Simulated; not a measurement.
**GeF4 (tetrafluorogermane), step by step**

Aim: a series of 69 runs (wB97X-V/def2-SVP, U-wB97X-V/def2-SVP, PBE/def2-SVP, UPBE/def2-SVP, B3LYP/def2-SVP, UB3LYP/def2-SVP, HF/def2-SVP, UHF/def2-SVP, and more) of F4Ge and its partners. 

The calculation is run with an electronic-structure code.

### Step 1. The system as given

GeF4 has 5 atoms, charge 0, and is taken as a singlet. SMILES: `[F][Ge]([F])([F])[F]`. The coordinates come from a PBE0-D4/def2-TZVP relaxation. The run starts from this shape.

Bond lengths: F1–Ge2 1.691 Å, Ge2–F3 1.691 Å, Ge2–F4 1.692 Å, Ge2–F5 1.691 Å. Angles: F1–Ge2–F3 109.5°, F1–Ge2–F4 109.5°, F1–Ge2–F5 109.5°, F3–Ge2–F4 109.5°, F3–Ge2–F5 109.5°, F4–Ge2–F5 109.5°.

### Step 2. A structure relaxation at wB97X-V/def2-SVP (start density atoms) (run 1)

Contents of job.yaml:

```yaml
basis:
  gaussian:
    orbitals: def2-SVP
crystal:
  periodic: [false, false, false]
  atoms:
    - symbol: F
      position_ang: [-0.454480, 0.095450, 1.626500]
    - symbol: Ge
      position_ang: [-0.000000, 0.000000, -0.000000]
    - symbol: F
      position_ang: [1.278170, -1.095570, -0.164850]
    - symbol: F
      position_ang: [-1.316060, -0.525960, -0.923330]
    - symbol: F
      position_ang: [0.492370, 1.526090, -0.538320]
hamiltonian:
  xc: {name: wB97X-V}
relax: {}
```

Command:

```console
$ dft run job.yaml --threads 1 --pin off --max-ram 3480MiB --events-out events.jsonl --progress --plain --runs-dir runs
```

The log of the run:

```text
Warning: RAYON_NUM_THREADS=1 ignored (pool sized by the plan → 1); use --threads N
The last accepted step is kept in runs//last_step.txt (removed where the run ends without a failure and the disk answers)
[... 46 lines left out ...]
Total energy: -67364.80679429 eV, -2475.6109881841 hartree
[... 5 lines left out ...]
Dipole moment:     0.000000    -0.000000     0.000000 e Å
```

Run time: 30 s. Hardware: 1 thread of Arm Neoverse V2, shared host; peak memory 0.26 GiB.

Step by step:

```tsv
step	energy from the first frame kept (eV)	largest force (eV/Å)
1	0.0000	0.2643
2	-0.0030	0.1057
3	-0.0036	0.0012
```

After the run. Bond lengths: F1–Ge2 1.698 Å, Ge2–F3 1.698 Å, Ge2–F4 1.698 Å, Ge2–F5 1.698 Å. Angles: F1–Ge2–F3 109.5°, F1–Ge2–F4 109.5°, F1–Ge2–F5 109.5°, F3–Ge2–F4 109.5°, F3–Ge2–F5 109.5°, F4–Ge2–F5 109.5°.

### Step 3. The doublet cation: a structure relaxation at U-wB97X-V/def2-SVP (start density atoms) (run 2)

Contents of molecule.yaml:

```yaml
crystal:
  periodic: [false, false, false]
  atoms:
    - symbol: F
      position_ang: [-0.454480, 0.095450, 1.626500]
    - symbol: Ge
      position_ang: [-0.000000, 0.000000, -0.000000]
    - symbol: F
      position_ang: [1.278170, -1.095570, -0.164850]
    - symbol: F
      position_ang: [-1.316060, -0.525960, -0.923330]
    - symbol: F
      position_ang: [0.492370, 1.526090, -0.538320]
basis:
  gaussian:
    orbitals: def2-SVP
total_charge: 1
magnetization:
  spin_polarized: true
  initial_magnetization: 1
hamiltonian:
  xc: {name: wB97X-V}
relax: {}
```

Command:

```console
$ dft run molecule.yaml --threads 1 --pin off --max-ram 3480MiB --events-out events.jsonl --progress --plain --runs-dir runs
```

The log of the run (excerpt; [...] marks lines left out):

```text
Warning: RAYON_NUM_THREADS=1 ignored (pool sized by the plan → 1); use --threads N
[... 1 set-up line as earlier in the session ...]
[... 128 lines left out ...]
Total energy: -67350.18597774 eV, -2475.0736830861 hartree
[... 5 lines left out ...]
Dipole moment:    -0.012953     0.015541    -0.022885 e Å
```

Wall time 6.5 min (1 thread of Arm Neoverse V2, shared host); peak memory 0.41 GiB.

Steps, from the record of the run:

```tsv
step	energy from the first frame kept (eV)	largest force (eV/Å)
1	0.0000	0.7507
2	-0.0292	0.3153
3	-0.0410	0.0836
4	-0.0436	0.0945
5	-0.0457	0.1431
6	-0.0506	1.0977
7	-0.2240	4.2474
8	-0.8137	1.0431
9	-0.9694	0.9929
10	-1.0281	0.2483
11	-1.0311	0.0650
12	-1.0315	0.0398
13	-1.0316	0.0117
14	-1.0316	0.0064
```

After the run. Bond lengths: F1–Ge2 1.662 Å, Ge2–F3 1.662 Å, Ge2–F4 1.795 Å, Ge2–F5 1.797 Å. Angles: F1–Ge2–F3 122.3°, F1–Ge2–F4 113.6°, F1–Ge2–F5 113.5°, F3–Ge2–F4 113.6°, F3–Ge2–F5 113.5°, F4–Ge2–F5 68.2°.

Runs 3 to 32 aren't shown in full; the table further down has their settings and results.

### Step 4. The F atom: the energy at UCCSD(T)/def2-SVP (start density atoms) (run 33)

Contents of molecule.yaml:

```yaml
crystal:
  periodic: [false, false, false]
  atoms:
    - {symbol: F, position_ang: [-1.316060, -0.525960, -0.923330]}
basis:
  gaussian:
    orbitals: def2-SVP
total_charge: 0
magnetization:
  spin_polarized: true
  initial_magnetization: 1
correlation:
  method: ccsd_t
  frozen_orbitals: {F: 1}
scf:
  omitted_lower_state_checks: [cluster_reference, increment]
```

Run the same way, it converges to -99.43472 Eh (log not shown).

Runs 34 to 68 aren't shown in full; the table further down has their settings and results.

### Step 5. GeF3: a single-point energy at UBLYP/def2-SVP (start density atoms) (run 69)

Contents of in.yaml:

```yaml
crystal:
  periodic: [false, false, false]
  atoms:
    - {symbol: F, position_ang: [-0.436909, 0.102739, 1.640616]}
    - {symbol: Ge, position_ang: [-0.055216, -0.022070, -0.038704]}
    - {symbol: F, position_ang: [1.297343, -1.089337, -0.152399]}
    - {symbol: F, position_ang: [0.510843, 1.534638, -0.526183]}
basis:
  gaussian: {orbitals: def2-SVP}
magnetization: {spin_polarized: true, initial_magnetization: 1}
hamiltonian: {xc: {name: BLYP}}
```

Command:

```console
$ dft run in.yaml --threads 1 --pin off --max-ram 3480MiB --events-out events.jsonl --progress --plain --runs-dir runs
```

The log of the run:

```text
Warning: RAYON_NUM_THREADS=1 ignored (pool sized by the plan → 1); use --threads N
Functional definition: BLYP
  name "BLYP"
  parameter beta = 0.0042
  parameter a = 0.04918
  parameter b = 0.132
  parameter c = 0.2533
  parameter d = 0.349
  exchange = b88_x(beta = beta)
  correlation = lyp_c(a = a, b = b, c = c, d = d)
795 factors; their error is unknown
mean field evaluation 1: about -64652.1391 eV, gradient 4.4e1 eV
mean field evaluation 2: about -64619.5329 eV, gradient 1.1e2 eV
mean field evaluation 4: about -64658.0171 eV, gradient 2.1e0 eV
mean field evaluation 8: about -64658.0412 eV, gradient 8.7e-2 eV
mean field evaluation 16: about -64657.9805 eV, gradient 2.1e-5 eV
mean field -64657.98048414 eV, -2376.1369560388 hartree, gradient 2.1e-5 eV, S^2 0.750962; 0 other end points of the search recorded, 0 dependent functions left out
reference -64657.98072136 eV, -2376.1369647567 hartree; 30, 29 occupied and 44, 45 virtual orbitals, 795 factors
Total energy: -64657.98072136 eV, -2376.1369647567 hartree
```

Run time: 2.1 s. Hardware: 1 thread of Arm Neoverse V2, shared host; peak memory 0.12 GiB.

### Step 6. All runs side by side

```tsv
run	level	task	frozen core orbitals	partner	energy (Eh)	wall time
1	wB97X-V/def2-SVP (start density atoms)	optimise	–	base	-2475.610988	30 s
2	U-wB97X-V/def2-SVP (start density atoms)	optimise	–	cation	-2475.073683	6.5 min
3	U-wB97X-V/def2-SVP (start density atoms)	optimise	–	anion	-2475.638671	6.2 min
4	U-wB97X-V/def2-SVP (start density atoms)	optimise	–	fragment	-2375.800459	46 s
5	PBE/def2-SVP (start density atoms)	energy	–	base	-2475.247729	1.5 s
6	UPBE/def2-SVP (start density atoms)	energy	–	cation	-2474.738772	7.2 s
7	UPBE/def2-SVP (start density atoms)	energy	–	anion	-2475.279959	3 s
8	UPBE/def2-SVP (start density atoms)	energy	–	fragment	-99.539757	0.26 s
9	UPBE/def2-SVP (start density atoms)	energy	–	fragment	-2375.506535	2 s
10	B3LYP/def2-SVP (start density atoms)	energy	–	base	-2475.972435	2.5 s
11	UB3LYP/def2-SVP (start density atoms)	energy	–	cation	-2475.442402	6 s
12	UB3LYP/def2-SVP (start density atoms)	energy	–	anion	-2476.007883	4.5 s
13	UB3LYP/def2-SVP (start density atoms)	energy	–	fragment	-99.640474	0.14 s
14	UB3LYP/def2-SVP (start density atoms)	energy	–	fragment	-2376.136950	3 s
15	HF/def2-SVP (start density atoms)	energy	–	base	-2472.675595	0.95 s
16	UHF/def2-SVP (start density atoms)	energy	–	cation	-2472.136986	11 s
17	UHF/def2-SVP (start density atoms)	energy	–	anion	-2472.690908	1.5 s
18	UHF/def2-SVP (start density atoms)	energy	–	fragment	-99.284051	0.04 s
19	UHF/def2-SVP (start density atoms)	energy	–	fragment	-2373.247536	1 s
20	MP2/def2-SVP (start density atoms)	energy	13	base	-2473.643130	1.3 s
21	UMP2/def2-SVP (start density atoms)	energy	13	cation	-2473.075125	9.6 s
22	UMP2/def2-SVP (start density atoms)	energy	13	anion	-2473.655057	2 s
23	UMP2/def2-SVP (start density atoms)	energy	1	fragment	-99.422431	0.06 s
24	UMP2/def2-SVP (start density atoms)	energy	12	fragment	-2374.012272	1.2 s
25	wB97M-V/def2-SVP (start density atoms)	energy	–	base	-2475.728112	11 s
26	U-wB97M-V/def2-SVP (start density atoms)	energy	–	cation	-2475.191164	25 s
27	U-wB97M-V/def2-SVP (start density atoms)	energy	–	anion	-2475.757461	21 s
28	U-wB97M-V/def2-SVP (start density atoms)	energy	–	fragment	-99.614309	0.4 s
29	U-wB97M-V/def2-SVP (start density atoms)	energy	–	fragment	-2375.911254	14 s
30	CCSD(T)/def2-SVP (start density atoms)	energy	13	base	-2473.653883	6 s
31	UCCSD(T)/def2-SVP (start density atoms)	energy	13	cation	-2473.111958	74 s
32	UCCSD(T)/def2-SVP (start density atoms)	energy	13	anion	-2473.668520	52 s
33	UCCSD(T)/def2-SVP (start density atoms)	energy	1	fragment	-99.434717	0.18 s
34	UCCSD(T)/def2-SVP (start density atoms)	energy	12	fragment	-2374.021887	9.6 s
35	r2SCAN/def2-SVP (start density atoms)	energy	–	base	-2475.767182	4.2 s
36	U-r2SCAN/def2-SVP (start density atoms)	energy	–	cation	-2475.243145	15 s
37	U-r2SCAN/def2-SVP (start density atoms)	energy	–	anion	-2475.802903	9 s
38	U-r2SCAN/def2-SVP (start density atoms)	energy	–	fragment	-99.598774	0.42 s
39	U-r2SCAN/def2-SVP (start density atoms)	energy	–	fragment	-2375.970895	5.4 s
40	PBE0-D4/def2-SVP (start density atoms)	energy	–	base	-2475.298429	2.5 s
41	UPBE0-D4/def2-SVP (start density atoms)	energy	–	cation	-2474.765829	6.3 s
42	UPBE0-D4/def2-SVP (start density atoms)	energy	–	anion	-2475.332097	4.8 s
43	UPBE0-D4/def2-SVP (start density atoms)	energy	–	fragment	-99.549058	0.12 s
44	UPBE0-D4/def2-SVP (start density atoms)	energy	–	fragment	-2375.553035	3.3 s
45	SVWN5/def2-SVP (start density atoms)	energy	–	base	-2470.277217	0.92 s
46	USVWN5/def2-SVP (start density atoms)	energy	–	cation	-2469.755051	4.8 s
47	USVWN5/def2-SVP (start density atoms)	energy	–	anion	-2470.306645	1.5 s
48	USVWN5/def2-SVP (start density atoms)	energy	–	fragment	-98.976866	0.14 s
49	USVWN5/def2-SVP (start density atoms)	energy	–	fragment	-2371.064596	1 s
50	B2PLYP/def2-SVP (start density atoms)	energy	13	base	-2475.279356	3.9 s
51	UB2PLYP/def2-SVP (start density atoms)	energy	13	cation	-2474.743261	9.3 s
52	UB2PLYP/def2-SVP (start density atoms)	energy	13	anion	-2475.304175	6 s
53	UB2PLYP/def2-SVP (start density atoms)	energy	1	fragment	-99.572184	0.14 s
54	UB2PLYP/def2-SVP (start density atoms)	energy	12	fragment	-2375.508576	4.2 s
55	RPA@PBE/def2-SVP (start density atoms)	energy	13	base	-2473.974441	3.6 s
56	RPA@PBE/def2-SVP (start density atoms)	energy	13	cation	-2473.459638	11 s
57	RPA@PBE/def2-SVP (start density atoms)	energy	13	anion	-2473.995711	5.4 s
58	RPA@PBE/def2-SVP (start density atoms)	energy	1	fragment	-99.515495	0.4 s
59	RPA@PBE/def2-SVP (start density atoms)	energy	12	fragment	-2374.280807	4.2 s
60	CAM-B3LYP/def2-SVP (start density atoms)	energy	–	base	-2475.967769	2.7 s
61	UCAM-B3LYP/def2-SVP (start density atoms)	energy	–	cation	-2475.429288	6.9 s
62	UCAM-B3LYP/def2-SVP (start density atoms)	energy	–	anion	-2476.000276	5.1 s
63	UCAM-B3LYP/def2-SVP (start density atoms)	energy	–	fragment	-99.616557	0.18 s
64	UCAM-B3LYP/def2-SVP (start density atoms)	energy	–	fragment	-2376.149235	3.6 s
65	BLYP/def2-SVP (start density atoms)	energy	–	base	-2475.960926	1.8 s
66	UBLYP/def2-SVP (start density atoms)	energy	–	cation	-2475.457098	7.2 s
67	UBLYP/def2-SVP (start density atoms)	energy	–	anion	-2475.990343	2.9 s
68	UBLYP/def2-SVP (start density atoms)	energy	–	fragment	-99.628412	0.2 s
69	UBLYP/def2-SVP (start density atoms)	energy	–	fragment	-2376.136965	2.1 s
```

### Step 7. Outcome

| quantity | value |
| --- | --- |
| GeF3, run 69: total energy | -2376.13696 Eh |
| GeF3, run 69: ⟨S²⟩ | 0.751 |
| adiabatic electron affinity (to the doublet anion, shapes relaxed at wB97X-V/def2-SVP, no zero-point term), PBE/def2-SVP | 0.877 eV |
| adiabatic electron affinity (to the doublet anion, shapes relaxed at wB97X-V/def2-SVP, no zero-point term), MP2/def2-SVP | 0.325 eV |
| adiabatic electron affinity (to the doublet anion, shapes relaxed at wB97X-V/def2-SVP, no zero-point term), PBE0-D4/def2-SVP | 0.916 eV |
| adiabatic electron affinity (to the doublet anion, shapes relaxed at wB97X-V/def2-SVP, no zero-point term), CAM-B3LYP/def2-SVP | 0.885 eV |
| dissociation energy of the F4–Ge2 bond into doublet F and doublet GeF3 (shapes relaxed at wB97X-V/def2-SVP, no zero-point term), HF/def2-SVP | 3.919 eV |
| dissociation energy of the F4–Ge2 bond into doublet F and doublet GeF3 (shapes relaxed at wB97X-V/def2-SVP, no zero-point term), PBE0-D4/def2-SVP | 5.343 eV |
| adiabatic ionisation energy (to the doublet cation, shapes relaxed at wB97X-V/def2-SVP, no zero-point term), MP2/def2-SVP | 15.456 eV |
| adiabatic ionisation energy (to the doublet cation, shapes relaxed at wB97X-V/def2-SVP, no zero-point term), CCSD(T)/def2-SVP | 14.747 eV |

**Reading.** At PBE/def2-SVP: the adiabatic electron affinity (to the doublet anion, shapes relaxed at wB97X-V/def2-SVP, no zero-point term) is 0.88 eV (20.2 kcal/mol). At MP2/def2-SVP: the adiabatic electron affinity (to the doublet anion, shapes relaxed at wB97X-V/def2-SVP, no zero-point term) is 0.32 eV (31.3 kJ/mol). At PBE0-D4/def2-SVP: the adiabatic electron affinity (to the doublet anion, shapes relaxed at wB97X-V/def2-SVP, no zero-point term) is 0.92 eV (88.4 kJ/mol). At CAM-B3LYP/def2-SVP: the adiabatic electron affinity (to the doublet anion, shapes relaxed at wB97X-V/def2-SVP, no zero-point term) is 0.88 eV (85.3 kJ/mol). At HF/def2-SVP: the dissociation energy of the F4–Ge2 bond into doublet F and doublet GeF3 (shapes relaxed at wB97X-V/def2-SVP, no zero-point term) is 3.92 eV (378 kJ/mol). At PBE0-D4/def2-SVP: the dissociation energy of the F4–Ge2 bond into doublet F and doublet GeF3 (shapes relaxed at wB97X-V/def2-SVP, no zero-point term) is 5.34 eV (123 kcal/mol). Totals of different functionals can't be ranked against each other. All runs together took 21 min, the longest 6.5 min.
